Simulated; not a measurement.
# interstitial B in Si: molecular dynamics

Purpose: to see whether the interstitial stays in its void or moves on. The start is relaxed first. Runs: 200 steps of 4 fs under a Nosé-Hoover thermostat at 600 K; 300 steps of 1 fs under a Nosé-Hoover thermostat at 840 K. The host cell (diamond) has 16 atoms; the extra atom is the last.

Method: DFT PBEsol, plane waves, PAW, scalar-relativistic, collinear spin.

## 1. The structure to begin with

The cell holds 17 atoms (BSi16): a = 7.679 Å, b = 7.679 Å, c = 7.679 Å, α = 60.00°, β = 60.00°, γ = 60.00°.

Its coordinates follow in the input file.

## 2. Relaxing the start

Contents of input.yaml:

```yaml
accuracy: low
crystal:
  lattice:
    - [0.0, 5.43, 5.43]
    - [5.43, 0.0, 5.43]
    - [5.43, 5.43, 0.0]
  atoms:
    - { symbol: Si, position: [0.0, 0.0, 0.0] }
    - { symbol: Si, position: [0.125, 0.125, 0.125] }
    - { symbol: Si, position: [0.0, 0.0, 0.5] }
    - { symbol: Si, position: [0.125, 0.125, 0.625] }
    - { symbol: Si, position: [0.0, 0.5, 0.0] }
    - { symbol: Si, position: [0.125, 0.625, 0.125] }
    - { symbol: Si, position: [0.0, 0.5, 0.5] }
    - { symbol: Si, position: [0.125, 0.625, 0.625] }
    - { symbol: Si, position: [0.5, 0.0, 0.0] }
    - { symbol: Si, position: [0.625, 0.125, 0.125] }
    - { symbol: Si, position: [0.5, 0.0, 0.5] }
    - { symbol: Si, position: [0.625, 0.125, 0.625] }
    - { symbol: Si, position: [0.5, 0.5, 0.0] }
    - { symbol: Si, position: [0.625, 0.625, 0.125] }
    - { symbol: Si, position: [0.5, 0.5, 0.5] }
    - { symbol: Si, position: [0.625, 0.625, 0.625] }
    - { symbol: B, position: [0.2523102, 0.2515846, 0.2518752], spin: 1.0 }
magnetization:
  spin_polarized: true
basis:
  ecutwfc: 420.0
kpoints:
  mp_grid: { grid: [2, 2, 2] }
hamiltonian:
  xc: pbesol
  pseudopotentials: { kind: paw, paw: { folder: soft_1 } }
scf:
  occupations: { method: fermi_dirac, width: 0.05 }
  lower_state_search: "off"
relax:
  f_tol: 0.08
  max_steps: 25
  adjacent_minimum: "off"
```

The run is started by

```sh
$ dft run input.yaml --threads 1 --pin off --max-ram 3072MiB --backend cpu --events-out ev --progress --plain --runs-dir out
```

Standard output, shortened:

```text
Warning: <dir> the record states the generating functional pbe (its physics header spells it `PBE`), which answers neither for hamiltonian.xc's functional nor for the pbesol family's — results may be inconsistent (PPs are generated against a specific XC)
[...]
Warning: RAYON_NUM_THREADS=1 ignored (pool sized by the plan → 1); use --threads N
[...]
Pseudopotentials: kind: paw
Pseudopotential: Si, paw, valence charge 4, recommended cutoff 420 eV (normal), <dir>
Pseudopotential: B, paw, valence charge 3, recommended cutoff 420 eV (normal), <dir>
Functional definition: PBEsol
[...]
Crystal: 17 atoms, lattice volume = 320.206 Å³
Basis set: ecut = 420 eV, 6231 PW (Γ), exchange–correlation on 108×108×108 points (8 copies of the dense FFT grid, shifted against one another)
Bands: 51, of which v1, the nominal top of the filled ones, is band 34 counted from 1 (33 counted from 0)
Symmetry: 1 space group operations
Space group: P1 (ITA 1), of the structure as read, at distance tolerance 6.8e-5 Å
[...]
WARN: the starting moments were not kept: the SCF closed with an absolute magnetisation of 5.8e-4 μB, where they sum to 1 μB in size (1 site). That is at most 0.1 of that sum. Measured as dr2_m measures the in/out step, that magnetisation stands 1.1e-8 eV from none, at or under the [...]
relax step   1: F+E_penalty+E_count = -10091.80601261 eV  Δ(F+E_penalty+E_count) = +0.000e0 eV  max|allowed force component| = 3.333e-1 eV/Å  Δτ_max = 0.0000 Å  (13 SCF iters, dr2 threshold 1.00e-4 eV, accepted)
[...]
relax step   5: F+E_penalty+E_count = -10091.87742245 eV  Δ(F+E_penalty+E_count) = -3.780e-4 eV  max|allowed force component| = 2.057e-2 eV/Å  Δτ_max = 0.0080 Å  (7 SCF iters, accepted)
[...]
relax step   6: F+E_penalty+E_count = -10091.88374353 eV  Δ(F+E_penalty+E_count) = -6.321e-3 eV  max|allowed force component| = 8.438e-2 eV/Å  Δτ_max = 0.1098 Å  (8 SCF iters, accepted)
[...]
spin=Collinear: Resta preconditioning applied to the charge; magnetization (m = ρ↑ − ρ↓) channel mixes plain (no charge-response kernel on spin).
```

## 3. The output, continued: start relaxed

Output, continued:

```text
the starting moments were not kept: the SCF closed with an absolute magnetisation of 6.2e-5 μB, where they sum to 1 μB in size (1 site). That is at most 0.1 of that sum. Measured as dr2_m measures the in/out step, that magnetisation stands 1.9e-10 eV from none, at or under the dr2_threshold of 7.1e-6 eV: it is no larger than a step whose dr2_m would equal this threshold.
relax step   7: F+E_penalty+E_count = -10091.90583602 eV  Δ(F+E_penalty+E_count) = -2.209e-2 eV  max|allowed force component| = 1.857e-1 eV/Å  Δτ_max = 0.1965 Å  (9 SCF iters, dr2 threshold 7.12e-6 eV, accepted)
preconditioner: auto → Resta (q_TF=auto, 2.102 Å⁻¹)  ε∞=5.6  [insulator: Δε(μ)=0.121 eV  Ē_g=7.918 eV  σ=0.050 eV  W_gap=0.54  n_scr=58 (ndim 8)  ℏωp=17.0 eV  f_vac=0.000  D(μ)=5.08/eV (n_scr^D=26)  ε∞_Penn≈5.6]
spin=Collinear: Resta preconditioning applied to the charge; magnetization (m = ρ↑ − ρ↓) channel mixes plain (no charge-response kernel on spin).
the starting moments were not kept: the SCF closed with an absolute magnetisation of 5.2e-4 μB, where they sum to 1 μB in size (1 site). That is at most 0.1 of that sum. Measured as dr2_m measures the in/out step, that magnetisation stands 9.8e-9 eV from none, at or under the dr2_threshold of 3.4e-5 eV: it is no larger than a step whose dr2_m would equal this threshold.
relax step   8: F+E_penalty+E_count = -10091.91436449 eV  Δ(F+E_penalty+E_count) = -8.528e-3 eV  max|allowed force component| = 1.003e-1 eV/Å  Δτ_max = 0.1934 Å  (8 SCF iters, dr2 threshold 3.45e-5 eV, accepted)
preconditioner: auto → Resta (q_TF=auto, 2.102 Å⁻¹)  ε∞=5.6  [insulator: Δε(μ)=0.203 eV  Ē_g=7.927 eV  σ=0.050 eV  W_gap=0.77  n_scr=58 (ndim 8)  ℏωp=17.0 eV  f_vac=0.000  D(μ)=2.81/eV (n_scr^D=14)  ε∞_Penn≈5.6]
spin=Collinear: Resta preconditioning applied to the charge; magnetization (m = ρ↑ − ρ↓) channel mixes plain (no charge-response kernel on spin).
the starting moments were not kept: the SCF closed with an absolute magnetisation of 8.1e-6 μB, where they sum to 1 μB in size (1 site). That is at most 0.1 of that sum. Measured as dr2_m measures the in/out step, that magnetisation stands 2.5e-12 eV from none, at or under the dr2_threshold of 1.0e-7 eV: it is no larger than a step whose dr2_m would equal this threshold.
relax step   9: F+E_penalty+E_count = -10091.93551101 eV  Δ(F+E_penalty+E_count) = -2.115e-2 eV  max|allowed force component| = 6.421e-2 eV/Å  Δτ_max = 0.0725 Å  (8 SCF iters, accepted)
preconditioner: auto → Resta (q_TF=auto, 2.102 Å⁻¹)  ε∞=5.6  [insulator: Δε(μ)=0.283 eV  Ē_g=7.924 eV  σ=0.050 eV  W_gap=0.89  n_scr=58 (ndim 8)  ℏωp=17.0 eV  f_vac=0.000  D(μ)=1.66/eV (n_scr^D=0)  ε∞_Penn≈5.6]
spin=Collinear: Resta preconditioning applied to the charge; magnetization (m = ρ↑ − ρ↓) channel mixes plain (no charge-response kernel on spin).
the starting moments were not kept: the SCF closed with an absolute magnetisation of 9.5e-6 μB, where they sum to 1 μB in size (1 site). That is at most 0.1 of that sum. Measured as dr2_m measures the in/out step, that magnetisation stands 4.4e-12 eV from none, at or under the dr2_threshold of 1.0e-7 eV: it is no larger than a step whose dr2_m would equal this threshold.
relax step  10: F+E_penalty+E_count = -10091.93889245 eV  Δ(F+E_penalty+E_count) = -3.381e-3 eV  max|allowed force component| = 2.544e-2 eV/Å  Δτ_max = 0.0555 Å  (8 SCF iters, accepted)
preconditioner: auto → Resta (q_TF=auto, 2.102 Å⁻¹)  ε∞=5.6  [insulator: Δε(μ)=0.265 eV  Ē_g=7.922 eV  σ=0.050 eV  W_gap=0.87  n_scr=58 (ndim 8)  ℏωp=17.0 eV  f_vac=0.000  D(μ)=1.78/eV (n_scr^D=8)  ε∞_Penn≈5.6]
spin=Collinear: Resta preconditioning applied to the charge; magnetization (m = ρ↑ − ρ↓) channel mixes plain (no charge-response kernel on spin).
the starting moments were not kept: the SCF closed with an absolute magnetisation of 4.1e-6 μB, where they sum to 1 μB in size (1 site). That is at most 0.1 of that sum. Measured as dr2_m measures the in/out step, that magnetisation stands 1.0e-12 eV from none, at or under the dr2_threshold of 1.0e-7 eV: it is no larger than a step whose dr2_m would equal this threshold.
relax step  11: F+E_penalty+E_count = -10091.93933581 eV  Δ(F+E_penalty+E_count) = -4.434e-4 eV  max|allowed force component| = 1.299e-2 eV/Å  Δτ_max = 0.0086 Å  (7 SCF iters, accepted)
preconditioner: auto → Resta (q_TF=auto, 2.102 Å⁻¹)  ε∞=5.6  [insulator: Δε(μ)=0.260 eV  Ē_g=7.922 eV  σ=0.050 eV  W_gap=0.86  n_scr=58 (ndim 8)  ℏωp=17.0 eV  f_vac=0.000  D(μ)=1.82/eV (n_scr^D=8)  ε∞_Penn≈5.6]
spin=Collinear: Resta preconditioning applied to the charge; magnetization (m = ρ↑ − ρ↓) channel mixes plain (no charge-response kernel on spin).
the starting moments were not kept: the SCF closed with an absolute magnetisation of 4.7e-6 μB, where they sum to 1 μB in size (1 site). That is at most 0.1 of that sum. Measured as dr2_m measures the in/out step, that magnetisation stands 1.2e-12 eV from none, at or under the dr2_threshold of 1.0e-7 eV: it is no larger than a step whose dr2_m would equal this threshold.
relax step  12: F+E_penalty+E_count = -10091.93954550 eV  Δ(F+E_penalty+E_count) = -2.097e-4 eV  max|allowed force component| = 1.498e-2 eV/Å  Δτ_max = 0.0072 Å  (7 SCF iters, accepted)
preconditioner: auto → Resta (q_TF=auto, 2.102 Å⁻¹)  ε∞=5.6  [insulator: Δε(μ)=0.216 eV  Ē_g=7.925 eV  σ=0.050 eV  W_gap=0.79  n_scr=58 (ndim 8)  ℏωp=17.0 eV  f_vac=0.000  D(μ)=2.06/eV (n_scr^D=8)  ε∞_Penn≈5.6]
spin=Collinear: Resta preconditioning applied to the charge; magnetization (m = ρ↑ − ρ↓) channel mixes plain (no charge-response kernel on spin).
the starting moments were not kept: the SCF closed with an absolute magnetisation of 7.1e-6 μB, where they sum to 1 μB in size (1 site). That is at most 0.1 of that sum. Measured as dr2_m measures the in/out step, that magnetisation stands 1.7e-12 eV from none, at or under the dr2_threshold of 1.0e-7 eV: it is no larger than a step whose dr2_m would equal this threshold.
relax step  13: F+E_penalty+E_count = -10091.94063103 eV  Δ(F+E_penalty+E_count) = -1.086e-3 eV  max|allowed force component| = 4.996e-2 eV/Å  Δτ_max = 0.0483 Å  (8 SCF iters, accepted)
preconditioner: auto → Kerker (q_TF=auto, 2.102 Å⁻¹)  [metal: Δε(μ)=0.084 eV  Ē_g=7.919 eV  σ=0.050 eV  W_gap=0.40  n_scr=58 (ndim 8)  ℏωp=17.0 eV  f_vac=0.000  D(μ)=3.89/eV (n_scr^D=14)]
spin=Collinear: Kerker preconditioning applied to the charge; magnetization (m = ρ↑ − ρ↓) channel mixes plain (no charge-response kernel on spin).
the starting moments were not kept: the SCF closed with an absolute magnetisation of 1.1e-5 μB, where they sum to 1 μB in size (1 site). That is at most 0.1 of that sum. Measured as dr2_m measures the in/out step, that magnetisation stands 5.2e-12 eV from none, at or under the dr2_threshold of 1.0e-7 eV: it is no larger than a step whose dr2_m would equal this threshold.
relax step  14: F+E_penalty+E_count = -10091.92113383 eV  Δ(F+E_penalty+E_count) = +1.950e-2 eV  max|allowed force component| = 3.758e-1 eV/Å  Δτ_max = 0.1909 Å  (9 SCF iters, rejected (line search))
preconditioner: auto → Resta (q_TF=auto, 2.102 Å⁻¹)  ε∞=5.6  [insulator: Δε(μ)=0.184 eV  Ē_g=7.922 eV  σ=0.050 eV  W_gap=0.72  n_scr=58 (ndim 8)  ℏωp=17.0 eV  f_vac=0.000  D(μ)=2.19/eV (n_scr^D=8)  ε∞_Penn≈5.6]
spin=Collinear: Resta preconditioning applied to the charge; magnetization (m = ρ↑ − ρ↓) channel mixes plain (no charge-response kernel on spin).
the starting moments were not kept: the SCF closed with an absolute magnetisation of 1.1e-5 μB, where they sum to 1 μB in size (1 site). That is at most 0.1 of that sum. Measured as dr2_m measures the in/out step, that magnetisation stands 5.4e-12 eV from none, at or under the dr2_threshold of 1.0e-7 eV: it is no larger than a step whose dr2_m would equal this threshold.
relax step  15: F+E_penalty+E_count = -10091.94187040 eV  Δ(F+E_penalty+E_count) = -1.239e-3 eV  max|allowed force component| = 4.894e-2 eV/Å  Δτ_max = 0.0212 Å  (9 SCF iters, accepted)
preconditioner: auto → Resta (q_TF=auto, 2.102 Å⁻¹)  ε∞=5.6  [insulator: Δε(μ)=0.187 eV  Ē_g=7.921 eV  σ=0.050 eV  W_gap=0.73  n_scr=58 (ndim 8)  ℏωp=17.0 eV  f_vac=0.000  D(μ)=2.31/eV (n_scr^D=8)  ε∞_Penn≈5.6]
spin=Collinear: Resta preconditioning applied to the charge; magnetization (m = ρ↑ − ρ↓) channel mixes plain (no charge-response kernel on spin).
the starting moments were not kept: the SCF closed with an absolute magnetisation of 4.4e-6 μB, where they sum to 1 μB in size (1 site). That is at most 0.1 of that sum. Measured as dr2_m measures the in/out step, that magnetisation stands 8.0e-13 eV from none, at or under the dr2_threshold of 1.0e-7 eV: it is no larger than a step whose dr2_m would equal this threshold.
relax step  16: F+E_penalty+E_count = -10091.94308362 eV  Δ(F+E_penalty+E_count) = -1.213e-3 eV  max|allowed force component| = 4.806e-2 eV/Å  Δτ_max = 0.0228 Å  (8 SCF iters, accepted)
preconditioner: auto → Kerker (q_TF=auto, 2.102 Å⁻¹)  [metal: Δε(μ)=0.098 eV  Ē_g=7.921 eV  σ=0.050 eV  W_gap=0.45  n_scr=58 (ndim 8)  ℏωp=17.0 eV  f_vac=0.000  D(μ)=3.44/eV (n_scr^D=14)]
spin=Collinear: Kerker preconditioning applied to the charge; magnetization (m = ρ↑ − ρ↓) channel mixes plain (no charge-response kernel on spin).
the starting moments were not kept: the SCF closed with an absolute magnetisation of 8.1e-6 μB, where they sum to 1 μB in size (1 site). That is at most 0.1 of that sum. Measured as dr2_m measures the in/out step, that magnetisation stands 3.0e-12 eV from none, at or under the dr2_threshold of 1.0e-7 eV: it is no larger than a step whose dr2_m would equal this threshold.
relax step  17: F+E_penalty+E_count = -10091.93856537 eV  Δ(F+E_penalty+E_count) = +4.518e-3 eV  max|allowed force component| = 1.228e-1 eV/Å  Δτ_max = 0.1462 Å  (9 SCF iters, rejected (line search))
preconditioner: auto → Resta (q_TF=auto, 2.102 Å⁻¹)  ε∞=5.6  [insulator: Δε(μ)=0.152 eV  Ē_g=7.921 eV  σ=0.050 eV  W_gap=0.64  n_scr=58 (ndim 8)  ℏωp=17.0 eV  f_vac=0.000  D(μ)=2.59/eV (n_scr^D=14)  ε∞_Penn≈5.6]
spin=Collinear: Resta preconditioning applied to the charge; magnetization (m = ρ↑ − ρ↓) channel mixes plain (no charge-response kernel on spin).
the starting moments were not kept: the SCF closed with an absolute magnetisation of 9.3e-6 μB, where they sum to 1 μB in size (1 site). That is at most 0.1 of that sum. Measured as dr2_m measures the in/out step, that magnetisation stands 3.6e-12 eV from none, at or under the dr2_threshold of 1.0e-7 eV: it is no larger than a step whose dr2_m would equal this threshold.
relax step  18: F+E_penalty+E_count = -10091.94511988 eV  Δ(F+E_penalty+E_count) = -2.036e-3 eV  max|allowed force component| = 3.171e-2 eV/Å  Δτ_max = 0.0343 Å  (9 SCF iters, accepted)
Magnetization: 0.0000 μB (33.5000 up, 33.5000 down)
Absolute magnetization: 0.0000 μB (∫|ρ↑−ρ↓|, with the PAW one-centre terms)
Spin contamination: 0.0000 ħ² per cell (⟨S²⟩ above its minimum at these occupations)
Per-site moments (μB) at R_I (Å): [(1.3961042479389848e-7, 0.9728590293552425), (-3.5339828810133845e-8, 0.9634391877090991), (-8.778829781422497e-9, 0.9634391877090991), (-8.318140649258601e-8, 0.9105600906902005), (-2.806055934988755e-10, 0.9634617533317377), (-7.9484291102798e-8, 0.936388112077306), (2.673116285298616e-7, 0.9615498076532907), (-3.904629438572334e-8, 0.9615498076532907), (1.8641101128474093e-8, 0.9634715401875387), (-1.0229723466235128e-7, 0.8771609406033736), (6.482650085429644e-8, 0.9515373083100866), (6.272512543947882e-9, 0.9632740234325984), (2.4475979205247455e-7, 0.9634015548003269), (-3.9080525179836703e-8, 0.9634015548003269), (-6.008090529824399e-8, 0.9681751395908463), (7.535653469168419e-8, 0.9674323757154313), (1.3625067124155153e-6, 0.8771609406033736)]
Free energy (F): -10091.945120 eV
Harris-Foulkes:  -10091.945120 eV  (|F-HF|=1.64e-11)
[...]
Internal energy: -10091.920671 eV  (E = F + TS)
E sigma→0 (E₀):  -10091.932895 eV
Entropy (-TS):   -0.024449 eV (-1.438 meV/atom)
Fermi energy:    6.782630 eV
--- Per-component energies (eV) ---
  E_band       = 90.940073
  E_kinetic    = 697.987814
  E_local      = -427.913667  (includes V_loc(G=0)·N_el)
  E_nonlocal   = 376.515553
  E_hartree    = 137.760068
  E_xc         = -926.929583
  E_vxc        = -803.023414  (∫ρ·V_xc dr)
  E_paw        = -8039.078657  (= ΣΔE_a)
  E_vpaw       = -28.146942  (= ΣTr[D̂ρ^β])
  E_aug_tail   = 0.000599  (compensation charges beyond the density's cutoff)
  E_ewald      = -1910.782479
  E_core_change = 0.519682  (= ΣΔE_core)
  E_smearing   = -0.024449  (= −TS)
  E_closure    = -0.000000  (closes the sum)
  Σ components = -10091.945120   (vs F -10091.945120, Δ=0.00e0)
--- Forces (eV/Å), atoms counted from 1 ---
  atom   1  Si    -0.00304624     0.00281603    -0.00062544
  atom   2  Si     0.01435562     0.01250704     0.01508588
  atom   3  Si    -0.00616013    -0.00620078    -0.00338929
  atom   4  Si     0.00307017    -0.01986182     0.00908663
  atom   5  Si    -0.00516280    -0.00086737    -0.00564238
  atom   6  Si    -0.00284834     0.01412119    -0.01071137
  atom   7  Si     0.00471577    -0.00504299    -0.00154565
  atom   8  Si     0.00090985     0.00843724     0.00731899
  atom   9  Si    -0.00072460    -0.00316645    -0.00311827
  atom  10  Si     0.02516025    -0.02845450    -0.01533017
  atom  11  Si    -0.00197393     0.02167845     0.00454751
  atom  12  Si     0.00665544     0.00170901     0.00492808
  atom  13  Si    -0.00290107     0.00254757    -0.00259665
  atom  14  Si     0.00674733     0.00609708     0.00066280
  atom  15  Si    -0.00421524    -0.00650506    -0.00329149
  atom  16  Si    -0.00286866    -0.00525741    -0.00548005
  atom  17  B     -0.03171267     0.00544211     0.01010068
  max |Σ_I F_I| component: 7.50e-7 eV/Å
--- Relaxed structure (18 steps of the walk, 16 accepted, 0 SCFs on fresh bases) ---
  F+E_penalty+E_count = -10091.94511988 eV   max|allowed force component| = 3.171e-2 eV/Å
  atoms:
    - { symbol: Si, position: [0.013631336045289207, -0.010070270731827893, -0.004225625617221155] }
    - { symbol: Si, position: [0.1263161916685114, 0.12419972854019953, 0.12471363177482328] }
    - { symbol: Si, position: [-0.005582319202149168, 0.0006373677812024567, 0.49710453426098994] }
    - { symbol: Si, position: [0.1185786597132174, 0.13366540724274328, 0.6125714915862103] }
    - { symbol: Si, position: [-0.004288774157023112, 0.496649457604164, 0.0001112475894809728] }
    - { symbol: Si, position: [0.12334519536936361, 0.607314187904225, 0.13403393234747252] }
    - { symbol: Si, position: [-0.012252271763219524, 0.5071370859531624, 0.506675408886298] }
    - { symbol: Si, position: [0.1180747504608316, 0.6278379229347819, 0.6273587946031871] }
    - { symbol: Si, position: [0.4987183068111337, -0.003163000228735363, -0.004811979556575419] }
    - { symbol: Si, position: [0.6299885883227941, 0.11997153038472341, 0.11480267530851529] }
    - { symbol: Si, position: [0.4969953302101134, 0.006350221309124049, 0.4961463524231316] }
    - { symbol: Si, position: [0.6211345396270969, 0.12910340209156634, 0.6216903669573883] }
    - { symbol: Si, position: [0.4984463905872796, 0.4982856569027351, 0.002119870362777665] }
    - { symbol: Si, position: [0.6225723759293544, 0.6233602364597313, 0.12540733045782282] }
    - { symbol: Si, position: [0.49253465632568205, 0.5034150619758861, 0.49972768224583874] }
    - { symbol: Si, position: [0.6137691513024386, 0.6304114973184156, 0.6262623450114767] }
    - { symbol: B, position: [0.3003280927492855, 0.25647910655790296, 0.2721871413583841] }
```

Wall time 88 s (1 thread of AMD EPYC 9R45 (Zen 5), shared host); peak memory 0.72 GiB.

Step by step:

```
step  energy from step 1 (eV/cell)  largest force component (eV/Å)
   1                        0.0000                          0.3333
   2                       -0.0537                          0.1535
   3                       -0.0705                          0.0306
   4                       -0.0710                          0.0186
   5                       -0.0714                          0.0206
   6                       -0.0777                          0.0844
   7                       -0.0998                          0.1857
   8                       -0.1084                          0.1003
   9                       -0.1295                          0.0642
  10                       -0.1329                          0.0254
  11                       -0.1333                          0.0130
  12                       -0.1335                          0.0150
  13                       -0.1346                          0.0500
 14x                       -0.1151                          0.3758
  15                       -0.1359                          0.0489
  16                       -0.1371                          0.0481
 17x                       -0.1326                          0.1228
  18                       -0.1391                          0.0317
```

Step 1 is the start. 2 steps were tried and not accepted (14, 17; marked x where the table lists them).

Largest move: B17, 0.49 Å.

(Continued in part 2 of 3.)
